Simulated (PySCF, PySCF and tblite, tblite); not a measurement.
# C6H11FO: a path driven as ring inversion, and NMR exchange, part 2 of 2

PySCF and tblite. Atoms count from 0. The steps go on from the part before.

### Step 9. Kinetics and line shapes

The job: settings as JSON, then the geometry in Å.

```
{"job": {"smiles": "COC1CCC(F)C1", "charge": 0, "mult": 1, "motion": "ring", "what": "5-membered ring", "atoms": [2, 3, 4, 5, 7], "ring": [2, 3, 4, 5, 7], "study": "path", "level": {"kind": "nmr", "xc": "BHandHLYP", "basis": "pcSseg-1"}, "fields": [80, 90, 250], "first": 1, "seed": 33, "kind": "path"}, "charge": 0, "multiplicity": 1}
C      2.709400     0.392942     0.125712
O      1.696719    -0.568999    -0.021583
C      0.410637    -0.116509     0.329281
C     -0.210542     0.889017    -0.655561
C     -1.708966     0.716753    -0.432253
C     -1.888854    -0.790719    -0.242449
F     -2.160182    -1.380387    -1.464286
C     -0.555799    -1.312140     0.303393
H      2.723796     0.799956     1.144802
H      2.592717     1.220031    -0.583278
H      3.649148    -0.118954    -0.072134
H      0.442669     0.331793     1.337422
H      0.120808     1.911732    -0.483912
H      0.056715     0.590296    -1.670177
H     -2.020811     1.234804     0.475184
H     -2.306071     1.077876    -1.267861
H     -2.746026    -1.042806     0.390893
H     -0.150827    -2.058609    -0.379655
H     -0.664334    -1.766825     1.285135
```

Log:

```text
stationary points (kcal/mol above the start)
  n  kind          group   xTB      DFT    lowest mode
  0  minimum      C1       0.00     0.00      35.5
  1  saddle       C1       0.82     1.22     -38.8
  2  minimum      C1       0.48     0.58      27.0

GFN2-xTB energies: T/K, barrier G, reaction G (kcal/mol), k forward, k back (1/s)
 150.00     0.94     0.45   1.32e+11   6.09e+11
 200.00     1.04     0.44   3.06e+11   9.27e+11
 250.00     1.15     0.42   5.18e+11   1.22e+12
 298.15     1.26     0.41   7.37e+11   1.46e+12
 350.00     1.40     0.39   9.76e+11    1.7e+12
 400.00     1.54     0.37    1.2e+12    1.9e+12
 500.00     1.85     0.32   1.62e+12   2.25e+12

BHandHLYP/pcSseg-1 + D3(BJ) energies: T/K, barrier G, reaction G (kcal/mol), k forward, k back (1/s)
 150.00     1.34     0.55    3.5e+10   2.22e+11
 200.00     1.43     0.54   1.13e+11   4.35e+11
 250.00     1.54     0.52   2.33e+11   6.63e+11
 298.15     1.66     0.50   3.77e+11   8.81e+11
 350.00     1.80     0.48   5.51e+11    1.1e+12
 400.00     1.94     0.46   7.28e+11    1.3e+12
 500.00     2.25     0.42   1.09e+12   1.66e+12
```

Barriers by level (kcal/mol; entropies in cal/(mol K)). Zero-point and thermal terms come from xTB in every row. ΔG‡ leaves symmetry out; the rate counts one path; effective ΔG‡, where given, is the barrier that would give that rate by Eyring's equation alone:

```csv
level,ΔE‡,with zero-point,ΔH‡,ΔS‡,ΔG‡ (298 K),ΔE of reaction,k at 298 K (1/s),effective ΔG‡
GFN2-xTB,0.82,0.78,0.34,-3.1,1.26,0.48,7.4e+11,1.26
BHandHLYP/pcSseg-1 + D3(BJ),1.22,1.18,0.73,-3.1,1.66,0.58,3.8e+11,1.66
```

Sites that the driver pairs across this motion, and where their lines would merge (no couplings; faster rotations or exchange between molecules can average them sooner):

```csv
nucleus,sites: shielding (ppm),proton frequency (MHz),spread (Hz),coalescence (K),lines at 298 K
$^{19}$F,F6: 374.4; F6 (end): 397.0,250,5299,below 40,–
$^{13}$C,C2: 101.7; C2 (end): 105.6,250,243,below 40,–
$^{1}$H,H12: 29.97; H12 (end): 30.81,250,208,below 40,–
$^{13}$C,C3: 155.0; C3 (end): 157.4,250,147,below 40,–
$^{1}$H,H14: 30.50; H14 (end): 29.98,250,133,below 40,–
$^{13}$C,C4: 151.0; C4 (end): 152.9,250,117,below 40,–
$^{13}$C,C5: 92.9; C5 (end): 91.1,250,109,below 40,–
$^{1}$H,H13: 30.23; H13 (end): 29.97,250,65,below 40,–
```

Rows that set an atom against itself at the end compare its shielding in the two forms.

### Step 10. Shieldings, start: PBE0/def2-SVP

The job: settings as JSON, then the geometry in Å.

```
{"job": {"kind": "nmr", "xc": "PBE0", "basis": "def2-SVP", "pop": false}, "charge": 0, "multiplicity": 1}
C      2.709400     0.392942     0.125712
O      1.696719    -0.568999    -0.021583
C      0.410637    -0.116509     0.329281
C     -0.210542     0.889017    -0.655561
C     -1.708966     0.716753    -0.432253
C     -1.888854    -0.790719    -0.242449
F     -2.160182    -1.380387    -1.464286
C     -0.555799    -1.312140     0.303393
H      2.723796     0.799956     1.144802
H      2.592717     1.220031    -0.583278
H      3.649148    -0.118954    -0.072134
H      0.442669     0.331793     1.337422
H      0.120808     1.911732    -0.483912
H      0.056715     0.590296    -1.670177
H     -2.020811     1.234804     0.475184
H     -2.306071     1.077876    -1.267861
H     -2.746026    -1.042806     0.390893
H     -0.150827    -2.058609    -0.379655
H     -0.664334    -1.766825     1.285135
```

Log:

```text
coarse grid: 15512 points
cycle   1  E = -409.3906390295  dE =  9.406e-01  |g| = 7.006e-01  |ddm| = 4.362e+00
cycle   2  E = -409.3151372461  dE =  7.550e-02  |g| = 9.709e-01  |ddm| = 2.043e+00
cycle   3  E = -409.4844143594  dE = -1.693e-01  |g| = 8.797e-02  |ddm| = 1.282e+00
cycle   4  E = -409.4857371735  dE = -1.323e-03  |g| = 3.914e-02  |ddm| = 1.144e-01
cycle   5  E = -409.4860895597  dE = -3.524e-04  |g| = 5.362e-03  |ddm| = 4.462e-02
cycle   6  E = -409.4860946000  dE = -5.040e-06  |g| = 2.244e-03  |ddm| = 8.836e-03
final grid: 149152 points
cycle   7  E = -409.5519648663  dE = -4.645e-05  |g| = 1.152e-02  |ddm| = 4.653e-02
cycle   8  E = -409.5519374626  dE =  2.740e-05  |g| = 1.667e-02  |ddm| = 2.589e-02
cycle   9  E = -409.5519929506  dE = -5.549e-05  |g| = 1.164e-03  |ddm| = 1.626e-02
cycle  10  E = -409.5519932592  dE = -3.086e-07  |g| = 2.251e-04  |ddm| = 1.886e-03
cycle  11  E = -409.5519932695  dE = -1.030e-08  |g| = 5.696e-05  |ddm| = 3.200e-04
cycle  12  E = -409.5519932701  dE = -6.587e-10  |g| = 2.254e-05  |ddm| = 8.872e-05
converged SCF energy = -409.5519932701

GIAO shielding tensors (ppm)
atom      isotropic    diamagn.    paramagn.     s11        s22        s33       span
  0 C      139.775     241.896    -102.121    109.446    118.107    191.772     82.327
  1 O      302.096     392.320     -90.223    268.561    297.169    340.560     71.999
  2 C      113.093     247.962    -134.869     76.332    102.561    160.386     84.055
  3 C      165.676     250.678     -85.001    148.072    165.677    183.280     35.207
  4 C      162.447     250.327     -87.880    140.880    163.243    183.218     42.338
  5 C      104.863     246.828    -141.965     72.333     96.293    145.964     73.631
  6 F      380.534     469.046     -88.513    322.423    379.923    439.255    116.832
  7 C      155.017     251.661     -96.644    122.391    161.150    181.509     59.118
  8 H       28.839      29.397      -0.559     25.284     26.218     35.014      9.730
  9 H       28.457      30.106      -1.650     24.245     26.836     34.289     10.045
 10 H       28.161      27.917       0.243     24.106     25.627     34.749     10.643
 11 H       28.280      34.183      -5.903     26.029     28.162     30.649      4.620
 12 H       30.005      32.835      -2.830     25.166     29.212     35.639     10.473
 13 H       30.237      33.236      -2.999     26.402     29.599     34.712      8.310
 14 H       30.445      31.596      -1.151     26.115     28.544     36.676     10.561
 15 H       29.810      29.116       0.694     25.816     27.379     36.235     10.419
 16 H       26.922      28.839      -1.917     23.576     26.492     30.698      7.122
 17 H       29.784      31.474      -1.690     25.722     29.579     34.052      8.330
 18 H       29.424      31.107      -1.683     25.219     28.400     34.652      9.433
```

It took 18 s on 1 thread of AMD EPYC 7B13, shared host; peak memory 0.78 GiB.

This run: HOMO -7.26 eV, LUMO 1.47 eV; dipole 2.63 D.

### Step 11. Single-point energy, saddle of leg 1: PBE0/def2-SVP

The job: settings as JSON, then the geometry in Å.

```
{"job": {"kind": "sp", "xc": "PBE0", "basis": "def2-SVP", "pop": false}, "charge": 0, "multiplicity": 1}
C      2.716172     0.383375     0.299256
O      1.710473    -0.533551    -0.048915
C      0.421199    -0.167383     0.381087
C     -0.214365     0.976578    -0.445660
C     -1.689303     0.600503    -0.648878
C     -1.902975    -0.695321     0.140601
F     -2.827230    -1.506484    -0.480942
C     -0.529197    -1.349572     0.193354
H      2.749640     0.540299     1.384813
H      2.573208     1.352506    -0.191830
H      3.656392    -0.052654    -0.032212
H      0.458679     0.118759     1.445811
H     -0.111333     1.934947     0.061842
H      0.303747     1.040086    -1.402630
H     -2.365673     1.387277    -0.318860
H     -1.899130     0.393784    -1.698378
H     -2.300111    -0.506896     1.145379
H     -0.313570    -1.822737    -0.764906
H     -0.436625    -2.093515     0.981068
```

Log:

```text
coarse grid: 15512 points
cycle   1  E = -409.3907229771  dE =  9.379e-01  |g| = 6.940e-01  |ddm| = 4.356e+00
cycle   2  E = -409.3186727454  dE =  7.205e-02  |g| = 9.557e-01  |ddm| = 2.346e+00
cycle   3  E = -409.4822997374  dE = -1.636e-01  |g| = 9.025e-02  |ddm| = 1.481e+00
cycle   4  E = -409.4837273710  dE = -1.428e-03  |g| = 3.842e-02  |ddm| = 1.187e-01
cycle   5  E = -409.4840634276  dE = -3.361e-04  |g| = 5.192e-03  |ddm| = 4.422e-02
cycle   6  E = -409.4840684367  dE = -5.009e-06  |g| = 2.038e-03  |ddm| = 8.740e-03
final grid: 149152 points
cycle   7  E = -409.5504752444  dE = -4.191e-05  |g| = 1.178e-02  |ddm| = 4.300e-02
cycle   8  E = -409.5504457134  dE =  2.953e-05  |g| = 1.719e-02  |ddm| = 2.817e-02
cycle   9  E = -409.5505044122  dE = -5.870e-05  |g| = 1.162e-03  |ddm| = 1.832e-02
cycle  10  E = -409.5505047163  dE = -3.041e-07  |g| = 2.215e-04  |ddm| = 1.983e-03
cycle  11  E = -409.5505047266  dE = -1.023e-08  |g| = 5.432e-05  |ddm| = 3.171e-04
cycle  12  E = -409.5505047272  dE = -5.816e-10  |g| = 2.304e-05  |ddm| = 8.594e-05
converged SCF energy = -409.5505047272
```

Wall time 8.4 s (1 thread of AMD EPYC 7B13, shared host); peak memory 0.61 GiB.

Key values: HOMO -7.31 eV, LUMO 1.46 eV; dipole 2.65 D.

### Step 12. Shieldings, end: PBE0/def2-SVP

The job: settings as JSON, then the geometry in Å.

```
{"job": {"kind": "nmr", "xc": "PBE0", "basis": "def2-SVP", "pop": false}, "charge": 0, "multiplicity": 1}
C      2.673540     0.273188    -0.172005
O      1.505415    -0.475005    -0.381416
C      0.411008    -0.102709     0.432549
C     -0.353796     1.123638    -0.112753
C     -1.489225     0.534002    -0.941300
C     -1.914340    -0.677396    -0.117919
F     -2.597633    -1.598157    -0.881649
C     -0.602111    -1.260852     0.409285
H      3.012598     0.192894     0.868913
H      2.536618     1.333821    -0.413191
H      3.429183    -0.148591    -0.831621
H      0.778070     0.092491     1.451699
H     -0.754042     1.706578     0.717749
H      0.295384     1.764714    -0.706181
H     -2.303573     1.235403    -1.113094
H     -1.113627     0.181238    -1.902266
H     -2.597544    -0.397828     0.693483
H     -0.241086    -2.007730    -0.298313
H     -0.718170    -1.730996     1.383056
```

Log:

```text
coarse grid: 15512 points
cycle   1  E = -409.3904951063  dE =  9.427e-01  |g| = 6.983e-01  |ddm| = 4.339e+00
cycle   2  E = -409.3142360414  dE =  7.626e-02  |g| = 9.686e-01  |ddm| = 2.124e+00
cycle   3  E = -409.4835886212  dE = -1.694e-01  |g| = 9.066e-02  |ddm| = 1.325e+00
cycle   4  E = -409.4849995250  dE = -1.411e-03  |g| = 3.897e-02  |ddm| = 1.132e-01
cycle   5  E = -409.4853364453  dE = -3.369e-04  |g| = 5.243e-03  |ddm| = 4.128e-02
cycle   6  E = -409.4853411890  dE = -4.744e-06  |g| = 2.121e-03  |ddm| = 8.230e-03
final grid: 149152 points
cycle   7  E = -409.5511621441  dE = -4.239e-05  |g| = 1.136e-02  |ddm| = 3.856e-02
cycle   8  E = -409.5511361528  dE =  2.599e-05  |g| = 1.637e-02  |ddm| = 2.356e-02
cycle   9  E = -409.5511892301  dE = -5.308e-05  |g| = 1.176e-03  |ddm| = 1.477e-02
cycle  10  E = -409.5511895396  dE = -3.094e-07  |g| = 2.185e-04  |ddm| = 1.821e-03
cycle  11  E = -409.5511895493  dE = -9.752e-09  |g| = 5.486e-05  |ddm| = 3.259e-04
cycle  12  E = -409.5511895499  dE = -5.663e-10  |g| = 2.433e-05  |ddm| = 8.738e-05
converged SCF energy = -409.5511895499

GIAO shielding tensors (ppm)
atom      isotropic    diamagn.    paramagn.     s11        s22        s33       span
  0 C      140.652     241.852    -101.200    108.366    121.250    192.340     83.973
  1 O      299.674     394.825     -95.150    261.681    307.445    329.897     68.216
  2 C      116.752     248.232    -131.480     93.159    105.146    151.950     58.791
  3 C      168.564     250.072     -81.508    154.572    163.788    187.332     32.759
  4 C      163.550     249.088     -85.538    139.772    167.888    182.991     43.219
  5 C      103.408     248.622    -145.214     57.493     94.932    157.799    100.305
  6 F      401.642     461.773     -60.131    381.477    397.013    426.436     44.959
  7 C      155.044     251.063     -96.019    120.626    163.562    180.944     60.318
  8 H       28.937      29.077      -0.140     24.949     26.573     35.289     10.341
  9 H       28.578      30.285      -1.708     24.249     27.047     34.437     10.189
 10 H       28.254      28.373      -0.119     24.177     25.697     34.888     10.711
 11 H       28.401      33.620      -5.219     25.620     27.793     31.789      6.168
 12 H       30.769      32.436      -1.667     26.129     28.871     37.308     11.179
 13 H       29.963      32.465      -2.502     25.148     29.336     35.406     10.257
 14 H       30.051      29.426       0.625     25.997     27.605     36.552     10.555
 15 H       29.955      32.012      -2.057     26.808     28.479     34.578      7.770
 16 H       26.948      30.598      -3.650     24.193     27.134     29.518      5.325
 17 H       29.857      31.780      -1.923     25.848     29.835     33.889      8.041
 18 H       29.350      30.783      -1.433     25.331     28.296     34.425      9.094
```

Run time: 18 s. Hardware: 1 thread of AMD EPYC 7B13, shared host; peak memory 0.78 GiB.

In short: HOMO -7.30 eV, LUMO 1.51 eV; dipole 2.83 D.

### Step 13. Second level: PBE0/def2-SVP + D3(BJ)

Changed since step 9:

```diff
@@ -1,2 +1,2 @@
-{"job": {"smiles": "COC1CCC(F)C1", "charge": 0, "mult": 1, "motion": "ring", "what": "5-membered ring", "atoms": [2, 3, 4, 5, 7], "ring": [2, 3, 4, 5, 7], "study": "path", "level": {"kind": "nmr", "xc": "BHandHLYP", "basis": "pcSseg-1"}, "fields": [80, 90, 250], "first": 1, "seed": 33, "kind": "path"}, "charge": 0, "multiplicity": 1}
+{"job": {"smiles": "COC1CCC(F)C1", "charge": 0, "mult": 1, "motion": "ring", "what": "5-membered ring", "atoms": [2, 3, 4, 5, 7], "ring": [2, 3, 4, 5, 7], "study": "path", "level": {"kind": "nmr", "xc": "PBE0", "basis": "def2-SVP", "wide": true}, "fields": [80, 90, 250], "first": 1, "seed": 33, "kind": "pathvar"}, "charge": 0, "multiplicity": 1}
 C      2.709400     0.392942     0.125712
```

Log:

```text
stationary points (kcal/mol above the start)
  n  kind          group   xTB      DFT    lowest mode
  0  minimum      C1       0.00     0.00      35.5
  1  saddle       C1       0.82     0.97     -38.8
  2  minimum      C1       0.48     0.50      27.0

GFN2-xTB energies: T/K, barrier G, reaction G (kcal/mol), k forward, k back (1/s)
 150.00     0.94     0.45   1.32e+11   6.09e+11
 200.00     1.04     0.44   3.06e+11   9.27e+11
 250.00     1.15     0.42   5.18e+11   1.22e+12
 298.15     1.26     0.41   7.37e+11   1.46e+12
 350.00     1.40     0.39   9.76e+11    1.7e+12
 400.00     1.54     0.37    1.2e+12    1.9e+12
 500.00     1.85     0.32   1.62e+12   2.25e+12

BHandHLYP/pcSseg-1 + D3(BJ) energies: T/K, barrier G, reaction G (kcal/mol), k forward, k back (1/s)
 150.00     1.34     0.55    3.5e+10   2.22e+11
 200.00     1.43     0.54   1.13e+11   4.35e+11
 250.00     1.54     0.52   2.33e+11   6.63e+11
 298.15     1.66     0.50   3.77e+11   8.81e+11
 350.00     1.80     0.48   5.51e+11    1.1e+12
 400.00     1.94     0.46   7.28e+11    1.3e+12
 500.00     2.25     0.42   1.09e+12   1.66e+12

PBE0/def2-SVP + D3(BJ) energies: T/K, barrier G, reaction G (kcal/mol), k forward, k back (1/s)
 150.00     1.09     0.47   7.96e+10   3.87e+11
 200.00     1.19     0.46   2.09e+11    6.6e+11
 250.00     1.30     0.44   3.82e+11   9.27e+11
 298.15     1.41     0.42   5.71e+11   1.17e+12
 350.00     1.55     0.40   7.84e+11    1.4e+12
 400.00     1.69     0.38   9.91e+11   1.61e+12
 500.00     2.00     0.34   1.39e+12   1.96e+12
```

Barriers by level (kcal/mol; entropies in cal/(mol K)). Zero-point and thermal terms come from xTB in every row. ΔG‡ leaves symmetry out; the rate counts one path; effective ΔG‡, where given, is the barrier that would give that rate by Eyring's equation alone:

```csv
level,ΔE‡,with zero-point,ΔH‡,ΔS‡,ΔG‡ (298 K),ΔE of reaction,k at 298 K (1/s),effective ΔG‡
GFN2-xTB,0.82,0.78,0.34,-3.1,1.26,0.48,7.4e+11,1.26
BHandHLYP/pcSseg-1 + D3(BJ),1.22,1.18,0.73,-3.1,1.66,0.58,3.8e+11,1.66
PBE0/def2-SVP + D3(BJ),0.97,0.94,0.49,-3.1,1.41,0.50,5.7e+11,1.41
```

### Step 14. Outcome

The summary covers parts 1 to 2.

| quantity | value |
| --- | --- |
| barrier (BHandHLYP/pcSseg-1 + D3(BJ)) | ΔE‡ 1.2, ΔG‡(298 K) 1.7 kcal/mol |
| barrier (GFN2-xTB) | ΔE‡ 0.8 kcal/mol |
| rate at 298 K | 3.8e+11 s⁻¹ |
| end of the path | 0.6 kcal/mol from the start |

DFT puts the top 1.2 kcal/mol above the start (xTB: 0.8); the rate from the DFT barrier is 3.8e+11 s⁻¹ at 298 K. An error of 1.4 kcal/mol changes that rate tenfold. PBE0/def2-SVP + D3(BJ) moves the barrier from 1.2 to 1.0 kcal/mol.
